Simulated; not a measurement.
# TaB2Mo2: one candidate structure, part 2 of 3

Where does TaB2Mo2 go from the start given, Y2AlSi2 type (Immm, No. 71)?

DFT PBE, scalar-relativistic, plane waves, PAW. The steps go on from the part before.

## 3. A loose first relaxation

input.yaml, as its differences from that of step 2:

```diff
@@ -24 +24,6 @@
   eigenvalues: true
+relax:
+  adjacent_minimum: "off"
+  f_tol: 0.04
+  max_steps: 70
+  cell: { stress_tol: 0.4 }
```

Command:

```bash
dft run input.yaml --threads 1 --pin off --max-ram 2560MiB --backend cpu --events-out ev --progress --plain --runs-dir out
```

Standard output:

```text
Warning: RAYON_NUM_THREADS=1 ignored (pool sized by the plan → 1); use --threads N
Engine: dft, x86_64-unknown-linux-gnu
Pseudopotentials: kind: paw
Pseudopotential: Ta, paw, valence charge 13, recommended cutoff 420 eV (normal), Ta.paw
Pseudopotential: B, paw, valence charge 3, recommended cutoff 420 eV (normal), B.paw
Pseudopotential: Mo, paw, valence charge 14, recommended cutoff 420 eV (normal), Mo.paw
Functional definition: PBE
  parameter kappa = 0.804
  parameter beta = 0.06672455060314922
  exchange = pbe_x(kappa = kappa, mu = beta*pi^2/3)
  correlation = pbe_c(beta = beta)
Crystal: 5 atoms, lattice volume = 60.888 Å³
Basis set: ecut = 420 eV, 1169 PW (Γ), exchange–correlation on 64×64×64 points (8 copies of the dense FFT grid, shifted against one another)
Bands: 29, of which v1, the nominal top of the filled ones, is band 24 counted from 1 (23 counted from 0)
Symmetry: 8 space group operations
Space group: Immm (ITA 71), of the structure as read, at distance tolerance 3.9e-5 Å
k-points: 46 of 216
Non-local potential: Ta, projectors of the file, l = 0: 3, l = 1: 2, l = 2: 2, l = 3: 1
Non-local potential: B, projectors of the file, l = 0: 2, l = 1: 2, l = 2: 1
Non-local potential: Mo, projectors of the file, l = 0: 3, l = 1: 2, l = 2: 2, l = 3: 1
PAW form: soft (Blöchl's): semilocal exchange-correlation on the pseudo side does not see the compensation charge
PAW one-centre angular grid: Ta, 590 points (default); XC on 64 Gauss nodes
PAW one-centre angular grid: B, 110 points (default); XC on 64 Gauss nodes
PAW one-centre angular grid: Mo, 590 points (default); XC on 64 Gauss nodes
Initial density: superposition of atomic densities (neutral atoms: chi_scale 0, normalization atom), corrected by the library's trained network
Initial wavefunctions: pseudopotential atomic-orbital guess
Functional: x = pbe(κ = 0.804, μ = 0.2195149727645171), c = pbe(β = 0.06672455060314922)
SCF iter   1: F=—  HF=-20144.959488 eV  |F-HF|=—  |Δ(HF+E_count)|=         —  Δρ=1.32e-2  dr2=1.17e-1  ethr=1.77e-3  ⟨swp⟩=5.3  Hψ=5726  notcnv=0
preconditioner: auto → Kerker (q_TF=auto, 2.613 Å⁻¹)  [metal: Δε(μ)=0.022 eV  Ē_g=6.063 eV  σ=0.100 eV  W_gap=0.13  n_scr=16 (ndim 8)  ℏωp=22.8 eV  f_vac=0.000  D(μ)=2.76/eV (n_scr^D=24)]
SCF iter   2: F=—  HF=-20144.944929 eV  |F-HF|=—  |Δ(HF+E_count)|=   1.46e-2  Δρ=7.10e-3  dr2=3.31e-2  ethr=2.49e-4  ⟨swp⟩=1.0  Hψ=1702  notcnv=0  defer=1
SCF iter   3: F=—  HF=-20144.938807 eV  |F-HF|=—  |Δ(HF+E_count)|=   6.12e-3  Δρ=9.93e-4  dr2=6.12e-4  ethr=7.04e-5  ⟨swp⟩=2.0  Hψ=1773  notcnv=0  defer=1
SCF iter   4: F=—  HF=-20144.938680 eV  |F-HF|=—  |Δ(HF+E_count)|=   1.27e-4  Δρ=2.05e-4  dr2=2.98e-5  ethr=1.30e-6  ⟨swp⟩=2.1  Hψ=1872  notcnv=0  defer=1
SCF iter   5: F=—  HF=-20144.938674 eV  |F-HF|=—  |Δ(HF+E_count)|=   5.93e-6  Δρ=5.14e-5  dr2=1.81e-6  ethr=6.34e-8  ⟨swp⟩=2.1  Hψ=1907  notcnv=0  defer=6
SCF iter   6: F=-20144.938674 eV  HF=-20144.938674 eV  |F-HF|=1.73e-8  |Δ(HF+E_count)|=   1.88e-7  Δρ=9.69e-6  dr2=5.66e-8  ethr=2.13e-10  ⟨swp⟩=6.6  Hψ=6219  notcnv=0
SCF 1 converged in 6 iterations: F = -20144.938674 eV  dr2 = 5.66e-8
relax step   1: F+E_penalty+E_count = -20144.93867406 eV  Δ(F+E_penalty+E_count) = +0.000e0 eV  max|allowed force component| = 4.744e-1 eV/Å  Δτ_max = 0.0000 Å  P = +63.724 GPa  Ω = 60.888 Å³  (6 SCF iters, dr2 threshold 1.00e-7 eV, accepted)
Crystal: 5 atoms, lattice volume = 65.411 Å³
Basis set: ecut = 420 eV, 1273 PW (Γ), exchange–correlation on 64×64×64 points (8 copies of the dense FFT grid, shifted against one another)
Initial density: handed on by an earlier stage of this run
Initial wavefunctions: those handed on with the density
iter 1 solved again at ethr=4.26e-4 eV; its pass at ethr=3.10e-3 eV (dr2=2.00e-1 eV) is discarded
SCF iter   1: F=—  HF=-20147.997092 eV  |F-HF|=—  |Δ(HF+E_count)|=         —  Δρ=1.18e-2  dr2=1.99e-1  ethr=4.26e-4  ⟨swp⟩=1.0  Hψ=8322  notcnv=0
preconditioner: auto → Kerker (q_TF=auto, 2.582 Å⁻¹)  [metal: Δε(μ)=0.046 eV  Ē_g=5.588 eV  σ=0.100 eV  W_gap=0.26  n_scr=16 (ndim 8)  ℏωp=22.0 eV  f_vac=0.000  D(μ)=1.80/eV (n_scr^D=14)]
SCF iter   2: F=—  HF=-20147.970281 eV  |F-HF|=—  |Δ(HF+E_count)|=   2.68e-2  Δρ=6.31e-3  dr2=5.63e-2  ethr=4.24e-4  ⟨swp⟩=1.1  Hψ=1337  notcnv=0
SCF iter   3: F=—  HF=-20147.957907 eV  |F-HF|=—  |Δ(HF+E_count)|=   1.24e-2  Δρ=1.06e-3  dr2=1.09e-3  ethr=1.20e-4  ⟨swp⟩=2.0  Hψ=1784  notcnv=0
SCF iter   4: F=—  HF=-20147.957622 eV  |F-HF|=—  |Δ(HF+E_count)|=   2.85e-4  Δρ=2.28e-4  dr2=4.60e-5  ethr=2.32e-6  ⟨swp⟩=2.0  Hψ=1931  notcnv=0
SCF iter   5: F=—  HF=-20147.957617 eV  |F-HF|=—  |Δ(HF+E_count)|=   4.66e-6  Δρ=4.91e-5  dr2=1.77e-6  ethr=9.80e-8  ⟨swp⟩=2.0  Hψ=1842  notcnv=0
SCF iter   6: F=-20147.957617 eV  HF=-20147.957617 eV  |F-HF|=2.53e-8  |Δ(HF+E_count)|=   5.43e-8  Δρ=1.19e-5  dr2=9.26e-8  ethr=1.06e-9  ⟨swp⟩=6.3  Hψ=5399  notcnv=0
SCF 2 converged in 6 iterations: F = -20147.957617 eV  dr2 = 9.26e-8
relax step   2: F+E_penalty+E_count = -20147.95761722 eV  Δ(F+E_penalty+E_count) = -3.019e0 eV  max|allowed force component| = 3.763e-1 eV/Å  Δτ_max = 0.0079 Å  P = +29.960 GPa  Ω = 65.411 Å³  energy of the carried Pulay correction = -3.248e-3 eV  (6 SCF iters, dr2 threshold 5.00e-7 eV, accepted)
Crystal: 5 atoms, lattice volume = 66.885 Å³
Basis set: ecut = 420 eV, 1289 PW (Γ), exchange–correlation on 64×64×64 points (8 copies of the dense FFT grid, shifted against one another)
iter 1 solved again at ethr=3.74e-4 eV; its pass at ethr=3.10e-3 eV (dr2=1.76e-1 eV) is discarded
SCF iter   1: F=—  HF=-20150.219978 eV  |F-HF|=—  |Δ(HF+E_count)|=         —  Δρ=1.22e-2  dr2=1.75e-1  ethr=3.74e-4  ⟨swp⟩=1.0  Hψ=8299  notcnv=0
preconditioner: auto → Kerker (q_TF=auto, 2.572 Å⁻¹)  [metal: Δε(μ)=0.072 eV  Ē_g=5.395 eV  σ=0.100 eV  W_gap=0.35  n_scr=16 (ndim 8)  ℏωp=21.8 eV  f_vac=0.000  D(μ)=2.11/eV (n_scr^D=16)]
SCF iter   2: F=—  HF=-20150.194402 eV  |F-HF|=—  |Δ(HF+E_count)|=   2.56e-2  Δρ=6.85e-3  dr2=5.21e-2  ethr=3.73e-4  ⟨swp⟩=1.1  Hψ=1338  notcnv=0
SCF iter   3: F=—  HF=-20150.182277 eV  |F-HF|=—  |Δ(HF+E_count)|=   1.21e-2  Δρ=1.04e-3  dr2=1.01e-3  ethr=1.11e-4  ⟨swp⟩=2.0  Hψ=1852  notcnv=0
SCF iter   4: F=—  HF=-20150.182032 eV  |F-HF|=—  |Δ(HF+E_count)|=   2.45e-4  Δρ=2.17e-4  dr2=3.67e-5  ethr=2.15e-6  ⟨swp⟩=2.0  Hψ=1866  notcnv=0
SCF iter   5: F=—  HF=-20150.182024 eV  |F-HF|=—  |Δ(HF+E_count)|=   7.65e-6  Δρ=4.14e-5  dr2=1.52e-6  ethr=7.81e-8  ⟨swp⟩=2.0  Hψ=1848  notcnv=0
SCF iter   6: F=-20150.182024 eV  HF=-20150.182024 eV  |F-HF|=1.45e-8  |Δ(HF+E_count)|=   1.35e-7  Δρ=8.53e-6  dr2=4.83e-8  ethr=1.06e-9  ⟨swp⟩=5.8  Hψ=5346  notcnv=0
SCF 3 converged in 6 iterations: F = -20150.182024 eV  dr2 = 4.83e-8
relax step   3: F+E_penalty+E_count = -20150.18202398 eV  Δ(F+E_penalty+E_count) = -2.224e0 eV  max|allowed force component| = 3.064e-1 eV/Å  Δτ_max = 0.0118 Å  P = +12.444 GPa  Ω = 66.885 Å³  energy of the carried Pulay correction = -4.257e-3 eV  (6 SCF iters, dr2 threshold 5.00e-7 eV, accepted)
[... from here on, the SCF cycles and remarks between the steps are left out ...]
relax step   4: F+E_penalty+E_count = -20151.68517656 eV  Δ(F+E_penalty+E_count) = -1.503e0 eV  max|allowed force component| = 1.475e-1 eV/Å  Δτ_max = 0.0074 Å  P = +5.201 GPa  Ω = 66.464 Å³  energy of the carried Pulay correction = -3.971e-3 eV  (6 SCF iters, dr2 threshold 5.00e-7 eV, accepted)
relax step   5: F+E_penalty+E_count = -20152.98460065 eV  Δ(F+E_penalty+E_count) = -1.299e0 eV  max|allowed force component| = 3.675e-1 eV/Å  Δτ_max = 0.0067 Å  P = +2.022 GPa  Ω = 65.108 Å³  energy of the carried Pulay correction = -3.038e-3 eV  (6 SCF iters, dr2 threshold 5.00e-7 eV, accepted)
relax step   6: F+E_penalty+E_count = -20154.13781648 eV  Δ(F+E_penalty+E_count) = -1.153e0 eV  max|allowed force component| = 7.269e-1 eV/Å  Δτ_max = 0.0192 Å  P = +1.903 GPa  Ω = 63.248 Å³  energy of the carried Pulay correction = -1.724e-3 eV  (6 SCF iters, dr2 threshold 5.00e-7 eV, accepted)
relax step   7: F+E_penalty+E_count = -20155.23388588 eV  Δ(F+E_penalty+E_count) = -1.096e0 eV  max|allowed force component| = 1.087e0 eV/Å  Δτ_max = 0.0661 Å  P = +3.743 GPa  Ω = 61.133 Å³  energy of the carried Pulay correction = -1.821e-4 eV  (6 SCF iters, dr2 threshold 5.00e-7 eV, accepted)
relax step   8: F+E_penalty+E_count = -20155.97366891 eV  Δ(F+E_penalty+E_count) = -7.398e-1 eV  max|allowed force component| = 8.805e-1 eV/Å  Δτ_max = 0.0976 Å  P = +8.189 GPa  Ω = 59.236 Å³  energy of the carried Pulay correction = +1.247e-3 eV  (6 SCF iters, dr2 threshold 5.00e-7 eV, accepted)
relax step   9: F+E_penalty+E_count = -20156.11196809 eV  Δ(F+E_penalty+E_count) = -1.383e-1 eV  max|allowed force component| = 1.611e0 eV/Å  Δτ_max = 0.1298 Å  P = +1.740 GPa  Ω = 60.471 Å³  energy of the carried Pulay correction = +3.113e-4 eV  (6 SCF iters, dr2 threshold 5.00e-7 eV, accepted)
relax step  10: F+E_penalty+E_count = -20156.23219165 eV  Δ(F+E_penalty+E_count) = -1.202e-1 eV  max|allowed force component| = 4.958e-1 eV/Å  Δτ_max = 0.0663 Å  P = -2.626 GPa  Ω = 61.137 Å³  energy of the carried Pulay correction = -1.854e-4 eV  (6 SCF iters, dr2 threshold 5.00e-7 eV, accepted)
relax step  11: F+E_penalty+E_count = -20156.43474058 eV  Δ(F+E_penalty+E_count) = -2.025e-1 eV  max|allowed force component| = 6.856e-1 eV/Å  Δτ_max = 0.0566 Å  P = +0.026 GPa  Ω = 60.041 Å³  energy of the carried Pulay correction = +6.350e-4 eV  (6 SCF iters, dr2 threshold 5.00e-7 eV, accepted)
relax step  12: F+E_penalty+E_count = -20156.65793344 eV  Δ(F+E_penalty+E_count) = -2.232e-1 eV  max|allowed force component| = 6.716e-1 eV/Å  Δτ_max = 0.0257 Å  P = -3.559 GPa  Ω = 59.928 Å³  energy of the carried Pulay correction = +7.202e-4 eV  (6 SCF iters, dr2 threshold 5.00e-7 eV, accepted)
relax step  13: F+E_penalty+E_count = -20156.70831967 eV  Δ(F+E_penalty+E_count) = -5.039e-2 eV  max|allowed force component| = 8.100e-1 eV/Å  Δτ_max = 0.0357 Å  P = +2.080 GPa  Ω = 58.476 Å³  energy of the carried Pulay correction = +1.832e-3 eV  (6 SCF iters, dr2 threshold 5.00e-7 eV, accepted)
relax step  14: F+E_penalty+E_count = -20156.75343409 eV  Δ(F+E_penalty+E_count) = -4.511e-2 eV  max|allowed force component| = 1.406e-1 eV/Å  Δτ_max = 0.0366 Å  P = -0.754 GPa  Ω = 59.191 Å³  energy of the carried Pulay correction = +1.282e-3 eV  (6 SCF iters, dr2 threshold 5.00e-7 eV, accepted)
relax step  15: F+E_penalty+E_count = -20156.75126397 eV  Δ(F+E_penalty+E_count) = +2.170e-3 eV  max|allowed force component| = 1.043e-1 eV/Å  Δτ_max = 0.0083 Å  P = +2.279 GPa  Ω = 58.476 Å³  energy of the carried Pulay correction = +1.832e-3 eV  (6 SCF iters, dr2 threshold 5.00e-7 eV, rejected (line search))
relax step  16: F+E_penalty+E_count = -20156.75784492 eV  Δ(F+E_penalty+E_count) = -4.411e-3 eV  max|allowed force component| = 3.010e-3 eV/Å  Δτ_max = 0.0032 Å  P = -0.206 GPa  Ω = 58.998 Å³  energy of the carried Pulay correction = +1.430e-3 eV  (6 SCF iters, accepted)
relax step  17: F+E_penalty+E_count = -20156.75812919 eV  Δ(F+E_penalty+E_count) = -2.843e-4 eV  max|allowed force component| = 5.887e-3 eV/Å  Δτ_max = 0.0005 Å  P = -0.101 GPa  Ω = 58.944 Å³  energy of the carried Pulay correction = +1.471e-3 eV  (6 SCF iters, dr2 threshold 5.00e-7 eV, accepted)
relax step  18: F+E_penalty+E_count = -20157.39736399 eV  Δ(F+E_penalty+E_count) = -6.392e-1 eV  max|allowed force component| = 2.410e-1 eV/Å  Δτ_max = 0.0000 Å  P = +9.231 GPa  Ω = 58.944 Å³  stress off target by 2.63e1 GPa  SCF on the basis re-selected at this cell (its energy is not comparable with the rows above)  (6 SCF iters)
relax step  19: F+E_penalty+E_count = -20157.60332958 eV  Δ(F+E_penalty+E_count) = -2.060e-1 eV  max|allowed force component| = 2.075e-1 eV/Å  Δτ_max = 0.0115 Å  P = +5.495 GPa  Ω = 59.625 Å³  energy of the carried Pulay correction = -5.904e-4 eV  (6 SCF iters, dr2 threshold 5.00e-7 eV, accepted)
relax step  20: F+E_penalty+E_count = -20157.73414819 eV  Δ(F+E_penalty+E_count) = -1.308e-1 eV  max|allowed force component| = 6.593e-2 eV/Å  Δτ_max = 0.0201 Å  P = +2.344 GPa  Ω = 60.303 Å³  energy of the carried Pulay correction = -1.201e-3 eV  (6 SCF iters, dr2 threshold 5.00e-7 eV, accepted)
relax step  21: F+E_penalty+E_count = -20157.73252201 eV  Δ(F+E_penalty+E_count) = +1.626e-3 eV  max|allowed force component| = 1.972e-1 eV/Å  Δτ_max = 0.0049 Å  P = -2.671 GPa  Ω = 61.428 Å³  energy of the carried Pulay correction = -2.049e-3 eV  (6 SCF iters, dr2 threshold 5.00e-7 eV, rejected (line search))
relax step  22: F+E_penalty+E_count = -20157.74341806 eV  Δ(F+E_penalty+E_count) = -9.270e-3 eV  max|allowed force component| = 1.529e-2 eV/Å  Δτ_max = 0.0041 Å  P = +0.568 GPa  Ω = 60.718 Å³  energy of the carried Pulay correction = -1.525e-3 eV  (6 SCF iters, accepted)
relax step  23: F+E_penalty+E_count = -20157.74400564 eV  Δ(F+E_penalty+E_count) = -5.876e-4 eV  max|allowed force component| = 7.545e-3 eV/Å  Δτ_max = 0.0021 Å  P = -0.061 GPa  Ω = 60.868 Å³  energy of the carried Pulay correction = -1.643e-3 eV  (6 SCF iters, dr2 threshold 5.00e-7 eV, accepted)
iter 1 solved again at ethr=1.38e-8 eV; its pass at ethr=3.10e-3 eV (dr2=6.50e-6 eV) is discarded
SCF iter   1: F=—  HF=-20157.747161 eV  |F-HF|=—  |Δ(HF+E_count)|=         —  Δρ=2.99e-4  dr2=3.83e-6  ethr=1.38e-8  ⟨swp⟩=3.1  Hψ=9562  notcnv=0
preconditioner: auto → Kerker (q_TF=auto, 2.613 Å⁻¹)  [metal: Δε(μ)=0.008 eV  Ē_g=5.753 eV  σ=0.100 eV  W_gap=0.05  n_scr=16 (ndim 8)  ℏωp=22.8 eV  f_vac=0.000  D(μ)=2.31/eV (n_scr^D=16)]
SCF iter   2: F=—  HF=-20157.747197 eV  |F-HF|=—  |Δ(HF+E_count)|=   3.66e-5  Δρ=1.56e-4  dr2=1.03e-6  ethr=8.15e-9  ⟨swp⟩=1.6  Hψ=1524  notcnv=0
SCF iter   3: F=—  HF=-20157.747212 eV  |F-HF|=—  |Δ(HF+E_count)|=   1.45e-5  Δρ=6.36e-6  dr2=6.45e-9  ethr=2.18e-9  ⟨swp⟩=2.0  Hψ=1887  notcnv=0
iter 4 did not close the SCF: its close was put off for the readings that it lacked (scf_convergence_deferred on its scf_iter line)
SCF iter   4: F=-20157.747212 eV  HF=-20157.747212 eV  |F-HF|=4.37e-11  |Δ(HF+E_count)|=   8.22e-9  Δρ=7.74e-7  dr2=1.74e-10  ethr=1.37e-11  ⟨swp⟩=2.7  Hψ=2411  notcnv=0
iter 5 did not close the SCF: its close was put off for the readings that it lacked (scf_convergence_deferred on its scf_iter line)
SCF iter   5: F=-20157.747212 eV  HF=-20157.747212 eV  |F-HF|=1.46e-11  |Δ(HF+E_count)|=  8.00e-11  Δρ=8.22e-8  dr2=2.20e-12  ethr=1.00e-12  ⟨swp⟩=1.0  Hψ=1335  notcnv=0
SCF iter   6: F=-20157.747212 eV  HF=-20157.747212 eV  |F-HF|=0.00e0  |Δ(HF+E_count)|=  7.28e-12  Δρ=1.64e-8  dr2=1.70e-13  ethr=1.00e-12  ⟨swp⟩=1.3  Hψ=2883  notcnv=0
SCF 24 converged in 6 iterations: F = -20157.747212 eV  dr2 = 1.70e-13
relax step  24: F+E_penalty+E_count = -20157.74721187 eV  Δ(F+E_penalty+E_count) = -3.206e-3 eV  max|allowed force component| = 7.664e-3 eV/Å  Δτ_max = 0.0000 Å  P = -0.020 GPa  Ω = 60.868 Å³  stress off target by 8.00e-2 GPa  SCF on the basis re-selected at this cell (its energy is not comparable with the rows above)  (6 SCF iters)
basis re-selected at this cell: Δ(F+E_penalty+E_count) = -3.206e-3 eV, ΔP = +0.041 GPa vs the last step (what re-selecting the basis moved, of the pressure what is left beyond the Pulay correction that the steps carried, after the strain that the cell walked since its last selection, with what the two solves' SCF thresholds leave and, on support functions, any second-order correction that the steps lacked; it is no measure of the basis error at this ecutwfc). This SCF's stress stands 8.00e-2 GPa from its target on what of the cell is left free (relax.cell.stress_tol is 4.00e-1 GPa) and its largest allowed force component is 7.66e-3 eV/Å (relax.f_tol is 4.00e-2 eV/Å): within both
SCF converged after 6 iterations
Free energy (F): -20157.747212 eV
Harris-Foulkes:  -20157.747212 eV  (|F-HF|=0.00e0)
Internal energy: -20157.735678 eV  (E = F + TS)
E sigma→0 (E₀):  -20157.741445 eV
Entropy (-TS):   -0.011534 eV (-2.307 meV/atom)
Fermi energy:    19.020345 eV
--- Per-component energies (eV) ---
  E_band       = -205.571967
  E_kinetic    = 1346.400915
  E_local      = -2286.801401  (includes V_loc(G=0)·N_el)
  E_nonlocal   = 322.521794
  E_hartree    = 779.632341
  E_xc         = -651.289120
  E_vxc        = -740.480188  (∫ρ·V_xc dr)
  E_paw        = -14956.590202  (= ΣΔE_a)
  E_vpaw       = -406.478010  (= ΣTr[D̂ρ^β])
  E_aug_tail   = 0.000249  (compensation charges beyond the density's cutoff)
  E_ewald      = -4711.610254
  E_smearing   = -0.011534  (= −TS)
  E_closure    = 0.000000  (closes the sum)
  Σ components = -20157.747212   (vs F -20157.747212, Δ=0.00e0)
--- Forces (eV/Å), atoms counted from 1 ---
  atom   1  Ta    -0.00000000    -0.00000000    -0.00000000
  atom   2  B      0.00000000     0.00000000     0.00078572
  atom   3  B     -0.00000000    -0.00000000    -0.00078572
  atom   4  Mo     0.00000000    -0.00766395     0.00000000
  atom   5  Mo    -0.00000000     0.00766395     0.00000000
  max |Σ_I F_I| component: 2.86e-17 eV/Å
--- Stress (GPa, compression-positive) ---
       -0.043950      -0.000000       0.000000
       -0.000000       0.063366       0.000000
        0.000000       0.000000      -0.080008
  P = ⅓ Tr σ = -0.0202 GPa (-0.202 kbar)
--- Band table (eV; the first three rows and the last of 46) ---
  k-point 0: bands = ["-48.3857", "-42.1897", "-42.1201", "-16.4530", "-16.4024", "-16.4022", "-16.1729", "-16.1035", "-16.0941", "-15.0153", "-14.8982", "-14.8161", "7.6297", "12.7069", "13.2342", "14.1973", "14.9249", "15.4063", "15.7134", "16.1385", "17.1144", "17.9026", "17.9306", "19.3323", "19.5528", "20.8934", "20.9156", "21.7761", "21.9702"]
  k-point 1: bands = ["-48.3825", "-42.1821", "-42.1205", "-16.4999", "-16.3818", "-16.3309", "-16.2408", "-16.1592", "-16.1099", "-14.9991", "-14.9528", "-14.8316", "8.0863", "12.4617", "13.0154", "14.3984", "15.1414", "15.5457", "15.6418", "16.0463", "17.3379", "17.4875", "17.7642", "19.2077", "19.9543", "20.1216", "21.0682", "21.5004", "22.0132"]
  k-point 2: bands = ["-48.3762", "-42.1641", "-42.1238", "-16.4963", "-16.3788", "-16.3281", "-16.3023", "-16.2620", "-16.1540", "-15.0422", "-14.9669", "-14.8646", "9.0228", "12.0531", "12.6326", "14.7616", "15.2585", "15.2640", "15.9471", "16.2132", "16.7869", "17.7028", "17.9788", "18.7148", "19.4372", "20.5575", "21.3817", "21.5878", "22.7898"]
  k-point 45: bands = ["-48.3849", "-42.1694", "-42.1426", "-16.5188", "-16.4861", "-16.2979", "-16.2411", "-16.0580", "-16.0269", "-14.9542", "-14.9004", "-14.8710", "8.7517", "12.1939", "12.7258", "14.0400", "14.9399", "15.1396", "16.0641", "17.3627", "17.4242", "17.7762", "17.7932", "18.1777", "18.2177", "19.3950", "20.0227", "21.3369", "21.8981"]
--- Relaxed structure (22 steps of the walk, 20 accepted, 2 SCFs on fresh bases) ---
  F+E_penalty+E_count = -20157.74721187 eV   max|allowed force component| = 7.664e-3 eV/Å   (the final SCF, on the basis selected at the relaxed cell)
  cell:  # Å, volume = 60.8683 Å³
    - [-1.6118455705158752, 3.710748291079021, 2.5441722267983136]
    - [1.6118455705158752, -3.710748291079021, 2.5441722267983136]
    - [1.6118455705158752, 3.710748291079021, -2.5441722267983136]
  atoms:
    - { symbol: Ta, position: [1.7776087183413964e-18, 1.6169319273316977e-18, 1.6067679100970663e-19] }
    - { symbol: B, position: [0.3284219988685091, 0.8284219988685091, 0.5] }
    - { symbol: B, position: [0.671578001131491, 0.17157800113149102, 0.49999999999999994] }
    - { symbol: Mo, position: [0.7000236380312646, 0.49999999999999994, 0.20002363803126452] }
    - { symbol: Mo, position: [0.2999763619687355, 0.5, 0.7999763619687354] }
```

It took 43 s on 1 thread of AMD EPYC 9R45 (Zen 5), shared host; peak memory 0.44 GiB.

Step by step:

```
step  energy from step 1 (eV/cell)  largest force component (eV/Å)  pressure (GPa)  volume (Å³)
   1                        0.0000                          0.4744           63.72        60.89
   2                       -3.0189                          0.3763           29.96        65.41
   3                       -5.2434                          0.3064           12.44        66.89
   4                       -6.7465                          0.1475            5.20        66.46
   5                       -8.0459                          0.3675            2.02        65.11
   6                       -9.1991                          0.7269            1.90        63.25
   7                      -10.2952                          1.0874            3.74        61.13
   8                      -11.0350                          0.8805            8.19        59.24
   9                      -11.1733                          1.6115            1.74        60.47
  10                      -11.2935                          0.4958           -2.63        61.14
  11                      -11.4961                          0.6856            0.03        60.04
  12                      -11.7193                          0.6716           -3.56        59.93
  13                      -11.7696                          0.8100            2.08        58.48
  14                      -11.8148                          0.1406           -0.75        59.19
  15                      -11.8126                          0.1043            2.28        58.48
  16                      -11.8192                          0.0030           -0.21        59.00
  17                      -11.8195                          0.0059           -0.10        58.94
  18                      -12.4587                          0.2410            9.23        58.94
  19                      -12.6647                          0.2075            5.50        59.63
  20                      -12.7955                          0.0659            2.34        60.30
  21                      -12.7938                          0.1972           -2.67        61.43
  22                      -12.8047                          0.0153            0.57        60.72
  23                      -12.8053                          0.0075           -0.06        60.87
  24                      -12.8085                          0.0077           -0.02        60.87
```

Step 1 is the start. Steps 18, 24 each repeat the geometry before them on a plane-wave basis chosen anew, so the energy can jump there without any move. Steps 15, 21 were tried and not accepted.

Lengths and angles in the start's conventional setting:

|  | before | after | change |
| --- | --- | --- | --- |
| a (Å) | 3.423 | 3.224 | -5.8 % |
| b (Å) | 4.858 | 7.421 | +52.8 % |
| c (Å) | 7.322 | 5.088 | -30.5 % |
| volume (Å³/atom) | 12.18 | 12.17 | 0.0 % |
| shortest distance (Å) | 2.042 | 1.746 | -14.5 % |
| space group (0.01 Å) | Immm | Immm | same |

The run keeps the 8 symmetry operations of the start, so it could not have lowered the symmetry.

[end of part 2 of 3]
